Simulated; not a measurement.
# Zr: single point

The task, for Zr: 2 runs in a chain (single point).

Program: an electronic-structure code. Level of theory: DFT r2SCAN, scalar-relativistic, plane waves, PAW. These are calculated values, not measurements.

## 1. The system as given

It takes space group P6_3/mmc (No. 194, hexagonal). Conventional cell: a = 3.233 Å, b = 3.233 Å, c = 5.149 Å, α = 90.00°, β = 90.00°, γ = 120.00°. Around Zr (site symmetry -6m2) lie 12 Zr at 3.18 to 3.23 Å.

Structure file:

```
Zr
1.0
     3.23300    0.00000    0.00000
    -1.61650    2.79986    0.00000
     0.00000    0.00000    5.14900
Zr
2
Direct
  0.00000 0.00000 0.00000
  0.33333 0.66667 0.50000
```

## 2. Single point: Zr, no spin

Input file input.yaml:

```yaml
crystal:
  lattice:
    - [3.233, 0.0, 0.0]
    - [-1.6165, 2.7998601304, 0.0]
    - [0.0, 0.0, 5.149]
  atoms:
    - { symbol: Zr, position: [0.0, 0.0, 0.0] }
    - { symbol: Zr, position: [0.3333333333, 0.6666666667, 0.5] }
scf:
  occupations: { method: gaussian, width: 0.1 }
output:
  forces: true
  stress: true
  eigenvalues: true
  efg: {}
  bader: true
  write_density: true
  write_potential: true
  elf: true
  volumetric_format: npy
kpoints:
  mp_grid: { grid: [15, 15, 10] }
hamiltonian:
  xc: r2scan
```

The run is started by

```bash
dft run input.yaml --threads 8 --pin off --max-ram 20480MiB --backend cpu --events-out ev --progress --plain --runs-dir out
```

The program printed:

```text
Warning: RAYON_NUM_THREADS=8 ignored (pool sized by the plan → 8); use --threads N
Zr: output.efg is read without spin–orbit coupling, which moves field gradients at and beside such atoms by some per cent and up to a factor of two; PAW files take it under magnetization.noncollinear and magnetization.spin_orbit
Engine: dft, aarch64-unknown-linux-gnu
Pseudopotentials: kind: paw
Pseudopotential: Zr, paw, valence charge 12, recommended cutoff 500 eV (meta_gga), Zr.paw
Functional definition: r2SCAN
  parameter k0 = 0.174
  parameter k1 = 0.065
  parameter a1 = 4.9479
  exchange = r2scan_x(k0 = k0, k1 = k1, a1 = a1)
  correlation = r2scan_c
Crystal: 2 atoms, lattice volume = 46.608 Å³
Basis set: ecut = 500 eV, 1165 PW (Γ), exchange–correlation on 96×96×160 points (64 copies of the dense FFT grid, shifted against one another)
Bands: 16, of which v1, the nominal top of the filled ones, is band 12 counted from 1 (11 counted from 0)
Symmetry: 24 space group operations
Space group: P63/mmc (ITA 194), of the structure as read, at distance tolerance 3.6e-5 Å
k-points: 162 of 2250
Non-local potential: Zr, projectors of the file, l = 0: 3, l = 1: 2, l = 2: 2, l = 3: 2
PAW form: soft (Blöchl's): semilocal exchange-correlation on the pseudo side does not see the compensation charge
PAW frozen core: Zr, regenerated for the run's functional (the file was generated under x = pbe(κ = 0.804, μ = 0.2195149727645171), c = pbe(β = 0.06672455060314922))
PAW one-centre angular grid: Zr, 590 points (default); XC on 160 Gauss nodes
Initial density: superposition of atomic densities (neutral atoms: chi_scale 0, normalization atom), corrected by the library's trained network
Initial wavefunctions: pseudopotential atomic-orbital guess
Functional: x = r2scan, c = r2scan; τ floored in thin density (d = 2e-4 eV/Å³)
SCF iter   1: F=—  HF=-8389.987487 eV  |F-HF|=—  |Δ(HF+E_count)|=         —  Δρ=7.29e-3  dr2=1.89e-2  dr2_τ=1.02e-2  ethr=1.77e-3  ⟨swp⟩=4.9  Hψ=11092  notcnv=0
preconditioner: auto → Kerker (q_TF=auto, 2.443 Å⁻¹)  [metal: Δε(μ)=0.020 eV  Ē_g=3.399 eV  σ=0.100 eV  W_gap=0.11  n_scr=10 (ndim 8)  ℏωp=15.4 eV  f_vac=0.000  D(μ)=1.57/eV (n_scr^D=10)]
SCF iter   2: F=—  HF=-8390.048082 eV  |F-HF|=—  |Δ(HF+E_count)|=   6.06e-2  Δρ=4.89e-3  dr2=8.32e-3  dr2_τ=4.25e-4  ethr=7.89e-5  ⟨swp⟩=2.0  Hψ=6461  notcnv=0  defer=12
SCF iter   3: F=—  HF=-8390.049368 eV  |F-HF|=—  |Δ(HF+E_count)|=   1.29e-3  Δρ=6.02e-4  dr2=1.13e-4  dr2_τ=4.33e-5  ethr=3.47e-5  ⟨swp⟩=2.1  Hψ=4127  notcnv=0  defer=12
SCF iter   4: F=—  HF=-8390.049500 eV  |F-HF|=—  |Δ(HF+E_count)|=   1.32e-4  Δρ=2.14e-4  dr2=1.80e-5  dr2_τ=5.91e-7  ethr=4.69e-7  ⟨swp⟩=2.7  Hψ=4497  notcnv=0  defer=12
SCF iter   5: F=—  HF=-8390.049506 eV  |F-HF|=—  |Δ(HF+E_count)|=   5.74e-6  Δρ=4.78e-5  dr2=8.89e-7  dr2_τ=3.34e-8  ethr=7.51e-8  ⟨swp⟩=2.4  Hψ=3579  notcnv=0  defer=12
SCF iter   6: F=-8390.049507 eV  HF=-8390.049507 eV  |F-HF|=4.93e-8  |Δ(HF+E_count)|=   9.80e-7  Δρ=1.45e-5  dr2=8.74e-8  dr2_τ=2.04e-9  ethr=4.17e-10  ⟨swp⟩=9.3  Hψ=19546  notcnv=0
SCF 1 converged in 6 iterations: F = -8390.049507 eV  dr2 = 8.74e-8
SCF converged after 6 iterations
Free energy (F): -8390.049507 eV
Harris-Foulkes:  -8390.049507 eV  (|F-HF|=4.93e-8)
Internal energy: -8390.041769 eV  (E = F + TS)
E sigma→0 (E₀):  -8390.045638 eV
Entropy (-TS):   -0.007738 eV (-3.869 meV/atom)
Fermi energy:    14.044769 eV
--- Per-component energies (eV) ---
  E_band       = -213.054742
  E_kinetic    = 663.546033
  E_local      = -1250.115411  (includes V_loc(G=0)·N_el)
  E_nonlocal   = 159.968451
  E_hartree    = 385.772388
  E_xc         = -310.368612
  E_vxc        = -420.676794  (∫ρ·V_xc dr)
  E_paw        = -5942.072037  (= ΣΔE_a)
  E_vpaw       = -162.131567  (= ΣTr[D̂ρ^β])
  E_aug_tail   = 0.000018  (compensation charges beyond the density's cutoff)
  E_vtau       = 24.809763  (kinetic-family band-sum trace: ∫τ·v_τ [+ j·A + Jᵃ·Aᵃ] dr)
  E_ewald      = -2096.443115
  E_core_change = -0.329483  (= ΣΔE_core)
  E_smearing   = -0.007738  (= −TS)
  E_closure    = 0.000000  (closes the sum)
  Σ components = -8390.049507   (vs F -8390.049507, Δ=0.00e0)
--- Forces (eV/Å), atoms counted from 1 ---
  atom   1  Zr    -0.00000000     0.00000000     0.00000000
  atom   2  Zr     0.00000000    -0.00000000     0.00000000
  max |Σ_I F_I| component: 0.00e0 eV/Å
--- Stress (GPa, compression-positive) ---
        0.874735       0.000000       0.000000
        0.000000       0.874735       0.000000
        0.000000       0.000000       0.579470
  P = ⅓ Tr σ = 0.7763 GPa (7.763 kbar)
--- PAW observables at the nuclei: V_zz in 10²¹ V/m², potentials from the cell's mean, atoms counted from 1 ---
  atom   1  Zr V_zz =    +4.579029   η = 0.0000   by run symmetry: allowed
            electrostatic potential = -5927.600015 V   contact ρ = none
  atom   2  Zr V_zz =    +4.579029   η = 0.0000   by run symmetry: allowed
            electrostatic potential = -5927.600015 V   contact ρ = none
--- Band table (eV; the first three rows and the last of 162) ---
  k-point 0: bands = ["-36.5144", "-36.3478", "-14.3758", "-13.4564", "-13.4564", "-13.3191", "-13.3117", "-13.3117", "8.0398", "10.8407", "15.0109", "15.0109", "15.0748", "15.1712", "15.7557", "15.7557"]
  k-point 1: bands = ["-36.5103", "-36.3519", "-14.3515", "-13.4529", "-13.4529", "-13.3469", "-13.3153", "-13.3153", "8.1280", "10.8349", "14.9174", "14.9646", "14.9646", "15.0972", "15.6872", "15.6872"]
  k-point 2: bands = ["-36.4987", "-36.3639", "-14.2810", "-13.4428", "-13.4428", "-13.4269", "-13.3257", "-13.3257", "8.3851", "10.7928", "14.5448", "14.8784", "14.8784", "14.8912", "15.5123", "15.5123"]
  k-point 161: bands = ["-36.3288", "-36.3288", "-14.1322", "-14.1322", "-13.8794", "-13.8794", "-13.4823", "-13.4823", "12.5845", "12.5845", "12.6552", "12.6552", "13.9085", "13.9085", "16.2882", "16.2882"]
--- Bader charges: 2 sites ---
  site symbol  charge [e]  shift [e] shared [e]
     0     Zr      0.0215     0.0000     0.0000
     1     Zr      0.0214     0.0000     0.0000
  maxima off the nuclei: 2, with 0.0429 electrons
  on the straight line to a nucleus their density falls by 7.8e-6 of itself; PAW files or a low cutoff
  can make one that falls by little (a run on other files and one at a higher cutoff tell): if they did, read the shared
  charge, to which what the maxima have on the atom's side is counted
  estimated error of the sums over rays = 6.8e-4 e
```

It took 5.2 s on 8 threads of Arm Neoverse V1, shared host; peak memory 0.59 GiB.

Per atom:

| atom | Bader charge (e) | Bader volume (Å³) |
| --- | --- | --- |
| Zr1 | +0.02 | 23.2 |
| Zr2 | +0.02 | 23.2 |

Density in a lattice plane of the grid's cell (edges 3.23 and 5.15 Å, at 0.667 of the third edge), which holds Zr.

Ten even steps from '0' (0.16 e/Å³) to '9' (3.91 e/Å³):
```
0000000000001111
0000000000000000
0000000000000000
0000000000000000
0000000000000000
0000010000000000
0002333210000000
0125788742000000
0158999973100000
0269978984100000
0158999973100000
0125788742000000
0002333210000000
0000010000000000
0000000000000000
0000000000000000
0000000000000000
0000000000000000
0000000000001111
0000000000001111
```
Columns run along the first of these edges and rows up along the second, over one cell in 16 and 20 even steps from the bottom left corner. Atoms in the plane (fractional): Zr at (0.33, 0.50).

ELF in the same plane.

Values, 12 rows by 8 columns:
```
0.18 0.29 0.64 0.71 0.41 0.16 0.25 0.30
0.18 0.37 0.59 0.62 0.46 0.22 0.15 0.15
0.29 0.23 0.25 0.26 0.23 0.27 0.35 0.36
0.17 0.22 0.55 0.60 0.34 0.15 0.36 0.44
0.16 0.67 0.76 0.72 0.76 0.30 0.21 0.28
0.24 0.78 0.39 0.16 0.77 0.46 0.17 0.21
0.16 0.67 0.76 0.72 0.76 0.30 0.21 0.28
0.17 0.22 0.55 0.60 0.34 0.15 0.36 0.44
0.29 0.23 0.25 0.26 0.23 0.27 0.35 0.36
0.18 0.37 0.59 0.62 0.46 0.22 0.15 0.15
0.18 0.29 0.64 0.71 0.41 0.16 0.25 0.30
0.27 0.26 0.61 0.69 0.36 0.19 0.42 0.48
```
Columns run along the first of these edges and rows up along the second, over one cell in 8 and 12 even steps from the bottom left corner. Atoms in the plane (fractional): Zr at (0.33, 0.50).

Both are smooth fields of the valence electrons: close to the nuclei they are not physical.

Outside the cores ELF peaks at 0.77 between the atoms, 2.2 Å from Zr.

(Part 1 of 2 ends here.)
